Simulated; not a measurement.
# SnGe2: what a guessed cell relaxes into

The task: take a trial cell of SnGe2 to zero force and stress.

Computed with an electronic-structure code (DFT PBE, scalar-relativistic, plane waves, PAW, unless a step's input says otherwise).

2 further runs of the same task are left out: 1 that didn't finish, 1 set aside as unsound or not needed.

**1. The system as given**

The structure is cubic, space group Fm-3m (No. 225). The conventional cell has a = 5.998 Å, b = 5.998 Å, c = 5.998 Å, α = 90.00°, β = 90.00°, γ = 90.00°. Sn (site symmetry m-3m) has 8 Ge at 2.60 Å in its first shell of neighbours. Around Ge (site symmetry -43m) lie 4 Sn at 2.60 Å.

As a file:

```xyz
3
Lattice="0.0000 2.9990 2.9990 2.9990 0.0000 2.9990 2.9990 2.9990 0.0000" Properties=species:S:1:pos:R:3 pbc="T T T"
Sn    0.0000    0.0000    0.0000
Ge    1.4995    1.4995    1.4995
Ge    4.4985    4.4985    4.4985
```

Recipe of the guess: species swapped into a database cell of ScH2 (Fm-3m, No. 225), with Sn on the Sc sites and Ge on the H sites. Lengths come from tabulated atomic sizes and are only a guess.

**2. Probe: one point on a coarse mesh**

Contents of input.yaml:

```yaml
crystal:
  lattice:
    - [0.0, 2.99901648, 2.99901648]
    - [2.99901648, 0.0, 2.99901648]
    - [2.99901648, 2.99901648, 0.0]
  atoms:
    - { symbol: Sn, position: [0.0, 0.0, 0.0] }
    - { symbol: Ge, position: [0.25, 0.25, 0.25] }
    - { symbol: Ge, position: [0.75, 0.75, 0.75] }
basis:
  ecutwfc: 420
kpoints:
  mp_grid: { grid: [6, 6, 6] }
hamiltonian:
  xc: pbe
scf:
  occupations: { method: gaussian, width: 0.1 }
  lower_state_search: "off"
output:
  forces: true
  stress: true
  eigenvalues: true
```

Launch:

```
dft run input.yaml --threads 1 --pin off --max-ram 2560MiB --backend cpu --events-out ev --progress --plain --runs-dir out
```

The program printed, cut to the lines that bear on the results:

```text
Warning: RAYON_NUM_THREADS=1 ignored (pool sized by the plan → 1); use --threads N
[...]
Pseudopotentials: kind: paw
Pseudopotential: Sn, paw, valence charge 14, recommended cutoff 420 eV (normal), Sn.paw
Pseudopotential: Ge, paw, valence charge 14, recommended cutoff 420 eV (normal), Ge.paw
Functional definition: PBE
[...]
Crystal: 3 atoms, lattice volume = 53.947 Å³
Basis set: ecut = 420 eV, 1067 PW (Γ), exchange–correlation on 60×60×60 points (8 copies of the dense FFT grid, shifted against one another)
Bands: 26, of which v1, the nominal top of the filled ones, is band 21 counted from 1 (20 counted from 0)
Symmetry: 48 space group operations
Space group: Fm-3m (ITA 225), of the structure as read, at distance tolerance 3.8e-5 Å
[...]
SCF iter   7: F=-14610.836948 eV  HF=-14610.836948 eV  |F-HF|=1.30e-8  |Δ(HF+E_count)|=   2.13e-8  Δρ=3.84e-6  dr2=6.63e-9  ethr=2.38e-10  ⟨swp⟩=6.8  Hψ=1886  notcnv=0
[...]
SCF converged after 7 iterations
Free energy (F): -14610.836948 eV
[...]
E sigma→0 (E₀):  -14610.829837 eV
Entropy (-TS):   -0.014222 eV (-4.741 meV/atom)
Fermi energy:    13.989805 eV
[...]
--- Forces (eV/Å), atoms counted from 1 ---
  atom   1  Sn    -0.00000000     0.00000000    -0.00000000
  atom   2  Ge    -0.00000000    -0.00000000    -0.00000000
  atom   3  Ge     0.00000000     0.00000000     0.00000000
[...]
--- Stress (GPa, compression-positive) ---
       41.817423       0.000000      -0.000000
        0.000000      41.817423      -0.000000
       -0.000000       0.000000      41.817423
  P = ⅓ Tr σ = 41.8174 GPa (418.174 kbar)
--- Band table (eV; the first three rows and the last of 16) ---
[... band rows left out ...]
[...]
```

Wall time 3 s (1 thread of Intel Xeon at 2.50GHz (Skylake/Cascade Lake), shared host); peak memory 0.34 GiB.

The probe gives pressure 41.8 GPa, largest force 0.00 eV/Å, gap on this mesh none (metal). A cheap, loose relaxation comes first.

[end of part 1 of 3]
